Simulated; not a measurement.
**Ni2F3: one candidate structure**

Aim: relax Ni2F3 from this start, A-type sesquioxide type (P-3m1, No. 164), and see where it ends.

Computed with an electronic-structure code (DFT PBE, scalar-relativistic, plane waves, PAW, unless a step's input says otherwise).

**1. The starting structure**

It takes space group P-3m1 (No. 164, trigonal). Conventional cell: a = 3.339 Å, b = 3.339 Å, c = 5.195 Å, α = 90.00°, β = 90.00°, γ = 120.00°. Around Ni (site symmetry 3m) lie 7 F at 2.01 to 2.31 Å. F (site symmetry -3m) has 6 Ni at 2.31 Å as nearest neighbours. Around F (site symmetry 3m) lie 4 Ni at 2.01 to 2.08 Å.

Structure file:

```
CELL_PARAMETERS angstrom
3.33875 0.00000 0.00000
-1.66938 2.89145 0.00000
0.00000 0.00000 5.19456
ATOMIC_POSITIONS crystal
Ni 0.33333 0.66667 0.24500
Ni 0.66667 0.33333 0.75500
F 0.00000 0.00000 0.00000
F 0.33333 0.66667 0.64500
F 0.66667 0.33333 0.35500
```

**2. Quick check of gap, pressure and forces**

File input.yaml:

```yaml
crystal:
  lattice:
    - [3.3387544434, 0.0, 0.0]
    - [-1.6693772217, 2.8914461649, 0.0]
    - [0.0, 0.0, 5.1945595781]
  atoms:
    - { symbol: Ni, position: [0.3333333333, 0.6666666667, 0.245], spin: 2.0 }
    - { symbol: Ni, position: [0.6666666667, 0.3333333333, 0.755], spin: 2.0 }
    - { symbol: F, position: [0.0, 0.0, 0.0] }
    - { symbol: F, position: [0.3333333333, 0.6666666667, 0.645] }
    - { symbol: F, position: [0.6666666667, 0.3333333333, 0.355] }
basis:
  ecutwfc: 420
kpoints:
  mp_grid: { grid: [6, 6, 4] }
hamiltonian:
  xc: pbe
scf:
  occupations: { method: gaussian, width: 0.1 }
  lower_state_search: "off"
output:
  forces: true
  stress: true
  eigenvalues: true
  populations: true
magnetization:
  spin_polarized: true
```

Command:

```
$ dft run input.yaml --threads 1 --pin off --max-ram 2560MiB --backend cpu --events-out ev --progress --plain --runs-dir out
```

Output (excerpt; [...] marks lines left out):

```text
[...]
SCF converged after 15 iterations
Magnetization: 3.0120 μB (30.0060 up, 26.9940 down)
Absolute magnetization: 3.0754 μB (∫|ρ↑−ρ↓|, with the PAW one-centre terms)
Spin contamination: 0.0074 ħ² per cell (⟨S²⟩ above its minimum at these occupations)
Per-site moments (μB) at R_I (Å): [(1.3116955155791894, 0.8293466271975883), (1.3116955155791894, 0.8293466271975883), (0.0958657984827456, 0.9528162437114922), (0.08664085937402839, 0.8293466271975883), (0.0866408593740278, 0.8293466271975883)]
Free energy (F): -14101.135000 eV
[...]
E sigma→0 (E₀):  -14101.121831 eV
Entropy (-TS):   -0.026337 eV (-5.267 meV/atom)
Fermi energy:    11.589572 eV
[...]
  atom   2  Ni     0.00000000    -0.00000000     2.02962865
  atom   3  F      0.00000000    -0.00000000     0.00000000
  atom   4  F      0.00000000     0.00000000     0.92391447
  atom   5  F     -0.00000000    -0.00000000    -0.92391447
[...]
--- Stress (GPa, compression-positive) ---
       13.181646       0.000000       0.000000
        0.000000      13.181646       0.000000
        0.000000       0.000000      26.363780
  P = ⅓ Tr σ = 17.5757 GPa (175.757 kbar)
--- Band table (eV; the first three rows and the last of 48) ---
[...]
--- Löwdin populations: 5 sites ---
  site symbol       q [e]    m [muB]
     0     Ni     16.9868     1.3557
     1     Ni     16.9868     1.3557
     2      F      7.6113     0.0974
     3      F      7.6014     0.1082
     4      F      7.6014     0.1082
  spilling = 0.003723 (of n_electrons = 57.000000)
```

It took 4.1 s on 1 thread of Intel Xeon 6975P-C (Granite Rapids), shared host; peak memory 0.39 GiB.

Per atom:

| atom | moment in the atom's sphere (μB) | Löwdin electrons |
| --- | --- | --- |
| Ni1 | 1.31 | 16.99 |
| Ni2 | 1.31 | 16.99 |
| F3 | 0.10 | 7.61 |
| F4 | 0.09 | 7.60 |
| F5 | 0.09 | 7.60 |

The Löwdin counts miss 0.21 of the 57 electrons, which the atomic orbitals do not span, so they are no charges.

From the probe: pressure 17.6 GPa, largest force 2.03 eV/Å, gap on this mesh none (metal). Stress or forces are large, so a loose relaxation on a coarse mesh comes first.

(Continued in part 2 of 3.)
